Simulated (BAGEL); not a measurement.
# C2H3AlFN (SMILES [CH3][Al]([F])[C]#N) at RI-MP2/cc-pVDZ (density fitting with qzvpp-jkfit)

What is the energy change on altering one bond length of C2H3AlFN at RI-MP2/cc-pVDZ (density fitting with qzvpp-jkfit)? 

The results are computed with BAGEL 1.2.2.

6 further runs of the same task are left out: 5 that didn't finish, 1 set aside as unsound or not needed.

## (1) The structure to begin with

C2H3AlFN has 8 atoms, charge 0, and is taken as a singlet. SMILES: `[CH3][Al]([F])[C]#N`. The shape is that of a PBE0-D4/def2-TZVP optimisation.

Bond lengths: C1–Al2 1.922 Å, Al2–F3 1.642 Å, Al2–C4 1.932 Å, C4–N5 1.154 Å, C1–H6 1.094 Å, C1–H7 1.094 Å, C1–H8 1.092 Å. Angles: C1–Al2–F3 122.9°, C1–Al2–C4 123.0°, F3–Al2–C4 114.1°, Al2–C4–N5 177.1°, Al2–C1–H6 110.8°, Al2–C1–H7 110.8°, Al2–C1–H8 111.7°, H6–C1–H7 106.8°, H6–C1–H8 108.2°, H7–C1–H8 108.2°.

## (2) A single-point energy at RI-MP2/cc-pVDZ (density fitting with qzvpp-jkfit)

input.json

```json
{ "bagel": [

{
  "title": "molecule",
  "basis": "cc-pvdz.json",
  "df_basis": "qzvpp-jkfit",
  "angstrom": "true",
  "geometry": [
    { "atom": "C", "xyz": [      -0.796200,      -0.780200,       0.685800 ] },
    { "atom": "Al", "xyz": [       0.733700,       0.022200,      -0.157100 ] },
    { "atom": "F", "xyz": [       2.249400,      -0.595500,      -0.030200 ] },
    { "atom": "C", "xyz": [       0.623900,       1.626000,      -1.228300 ] },
    { "atom": "N", "xyz": [       0.500000,       2.584900,      -1.857400 ] },
    { "atom": "H", "xyz": [      -0.942000,      -1.805200,       0.332600 ] },
    { "atom": "H", "xyz": [      -0.659200,      -0.835500,       1.769600 ] },
    { "atom": "H", "xyz": [      -1.709600,      -0.216500,       0.485000 ] }
  ]
},

{ "title": "hf", "charge": 0 },

{ "title": "mp2", "charge": 0, "ncore": 9 }

]}
```

The basis set cc-pVDZ is read from a file made from the Basis Set Exchange's data (not shown).

Launch:

```console
$ BAGEL_NUM_THREADS=1 BAGEL input.json > input.out
```

Standard output:

```text
* using 1 threads per process

  ===============================================================
  ===============================================================

  *** Geometry ***

  { "atom" : "C", "xyz" : [     -1.504600,     -1.474364,      1.295974 ] },
  { "atom" : "Al", "xyz" : [      1.386492,      0.041952,     -0.296876 ] },
  { "atom" : "F", "xyz" : [      4.250750,     -1.125332,     -0.057070 ] },
  { "atom" : "C", "xyz" : [      1.179000,      3.072695,     -2.321151 ] },
  { "atom" : "N", "xyz" : [      0.944863,      4.884753,     -3.509977 ] },
  { "atom" : "H", "xyz" : [     -1.780122,     -3.411334,      0.628523 ] },
  { "atom" : "H", "xyz" : [     -1.245707,     -1.578866,      3.344059 ] },
  { "atom" : "H", "xyz" : [     -3.230676,     -0.409126,      0.916517 ] },

  Number of auxiliary basis functions:      486

  Since a DF basis is specified, we compute 2- and 3-index integrals:
    o Being stored without compression. Storage requirement is 0.031 GB

  Number of basis functions:       89
  Number of electrons      :       44

    * METHOD: MOLECULE                             0.23

  *** RHF ***

  === Nuclear Repulsion ===
   179.4633632610

      * DIIS with orbital gradients will be used.

  === RHF iteration (cc-pvdz.json) ===
      0       -473.08601291          0.01928407           0.08
      1       -473.24784472          0.01504390           0.08
      2       -473.39077589          0.00217475           0.08
      3       -473.39384206          0.00094009           0.08
      4       -473.39452808          0.00019076           0.08
      5       -473.39455958          0.00006339           0.08
      6       -473.39456502          0.00002965           0.08
      7       -473.39456665          0.00001384           0.08
      8       -473.39456704          0.00000684           0.08
      9       -473.39456716          0.00000214           0.08
     10       -473.39456717          0.00000108           0.08
     11       -473.39456717          0.00000038           0.08
     12       -473.39456717          0.00000008           0.08
     13       -473.39456717          0.00000003           0.08
     14       -473.39456717          0.00000001           0.08
     15       -473.39456717          0.00000001           0.08
    * SCF iteration converged.

    * Permanent dipole moment:
           (    0.764600,     1.005199,    -0.832849) a.u.

    * METHOD: HF                                   1.42

  *** RHF ***

  === Nuclear Repulsion ===
   179.4633632610

      * DIIS with orbital gradients will be used.

  === RHF iteration (cc-pvdz.json) ===
      0       -473.39456717          0.00000000           0.08
    * SCF iteration converged.

    * Permanent dipole moment:
           (    0.764600,     1.005198,    -0.832849) a.u.

  === DF-MP2 calculation ===

    * freezing 9 orbitals
    * 3-index integral transformation done
    * assembly done

      MP2 correlation energy:   -0.6647501187      0.05

      MP2 total energy:       -474.0593172894

    * METHOD: MP2                                  0.22

  ===============================================================
```

Run time: 2 s. Hardware: 1 thread of Arm Neoverse V2, shared host; peak memory 0.12 GiB.

## (3) The distorted shape

input.json

```json
{ "bagel": [

{
  "title": "molecule",
  "basis": "cc-pvdz.json",
  "df_basis": "qzvpp-jkfit",
  "angstrom": "true",
  "geometry": [
    { "atom": "C", "xyz": [      -0.779731,      -1.020749,       0.846466 ] },
    { "atom": "Al", "xyz": [       0.750169,      -0.218349,       0.003566 ] },
    { "atom": "F", "xyz": [       2.265869,      -0.836049,       0.130466 ] },
    { "atom": "C", "xyz": [       0.623900,       1.626000,      -1.228300 ] },
    { "atom": "N", "xyz": [       0.500000,       2.584900,      -1.857400 ] },
    { "atom": "H", "xyz": [      -0.925531,      -2.045749,       0.493266 ] },
    { "atom": "H", "xyz": [      -0.642731,      -1.076049,       1.930266 ] },
    { "atom": "H", "xyz": [      -1.693131,      -0.457049,       0.645666 ] }
  ]
},

{ "title": "hf" },

{ "title": "mp2", "ncore": 9 }

]}
```

The basis set cc-pVDZ is read from a file made from the Basis Set Exchange's data (not shown).

Launch:

```console
$ BAGEL_NUM_THREADS=1 BAGEL input.json > input.out
```

Standard output:

```text
* using 1 threads per process

  ===============================================================
  ===============================================================

  *** Geometry ***

  { "atom" : "C", "xyz" : [     -1.473478,     -1.928936,      1.599589 ] },
  { "atom" : "Al", "xyz" : [      1.417614,     -0.412620,      0.006739 ] },
  { "atom" : "F", "xyz" : [      4.281872,     -1.579904,      0.246545 ] },
  { "atom" : "C", "xyz" : [      1.179000,      3.072695,     -2.321151 ] },
  { "atom" : "N", "xyz" : [      0.944863,      4.884753,     -3.509977 ] },
  { "atom" : "H", "xyz" : [     -1.749000,     -3.865905,      0.932138 ] },
  { "atom" : "H", "xyz" : [     -1.214586,     -2.033438,      3.647674 ] },
  { "atom" : "H", "xyz" : [     -3.199554,     -0.863697,      1.220132 ] },

  Number of auxiliary basis functions:      486

  Since a DF basis is specified, we compute 2- and 3-index integrals:
    o Being stored without compression. Storage requirement is 0.031 GB

  Number of basis functions:       89
  Number of electrons      :       44

    * METHOD: MOLECULE                             0.23

  *** RHF ***

  === Nuclear Repulsion ===
   173.1291897298

      * DIIS with orbital gradients will be used.

  === RHF iteration (cc-pvdz.json) ===
      0       -473.05145335          0.01971903           0.08
      1       -473.21613879          0.01568038           0.08
      2       -473.37508334          0.00221211           0.08
      3       -473.37851551          0.00094831           0.08
      4       -473.37927225          0.00019321           0.08
      5       -473.37930530          0.00005929           0.08
      6       -473.37931033          0.00002263           0.08
      7       -473.37931119          0.00000889           0.08
      8       -473.37931132          0.00000439           0.08
      9       -473.37931136          0.00000203           0.08
     10       -473.37931137          0.00000105           0.08
     11       -473.37931138          0.00000038           0.08
     12       -473.37931138          0.00000010           0.08
     13       -473.37931138          0.00000003           0.08
     14       -473.37931138          0.00000001           0.08
     15       -473.37931138          0.00000000           0.08
    * SCF iteration converged.

    * Permanent dipole moment:
           (    0.787469,     1.462460,    -1.148756) a.u.

    * METHOD: HF                                   1.43

  *** RHF ***

  === Nuclear Repulsion ===
   173.1291897298

      * DIIS with orbital gradients will be used.

  === RHF iteration (cc-pvdz.json) ===
      0       -473.37931138          0.00000000           0.08
    * SCF iteration converged.

    * Permanent dipole moment:
           (    0.787469,     1.462460,    -1.148756) a.u.

  === DF-MP2 calculation ===

    * freezing 9 orbitals
    * 3-index integral transformation done
    * assembly done

      MP2 correlation energy:   -0.6650982707      0.05

      MP2 total energy:       -474.0444096459

    * METHOD: MP2                                  0.22

  ===============================================================
```

Run time: 2 s. Hardware: 1 thread of Arm Neoverse V2, shared host; peak memory 0.12 GiB.

## (4) Outcome

At RI-MP2/cc-pVDZ (density fitting with qzvpp-jkfit), 9 core orbitals frozen:

| quantity | value |
| --- | --- |
| first shape: total energy | -474.05932 Eh |
| first shape: correlation energy (9 core orbitals frozen) | -664.8 mEh |
| distorted shape: total energy | -474.04441 Eh |
| distorted shape: correlation energy (9 core orbitals frozen) | -665.1 mEh |
| energy change with the Al2–C4 bond stretched from 1.932 to 2.221 Å | 0.406 eV |

In words: With the Al2–C4 bond stretched from 1.932 to 2.221 Å the energy rises by 0.41 eV (9.4 kcal/mol). The first shape isn't relaxed at this level, so the change isn't measured from a minimum.
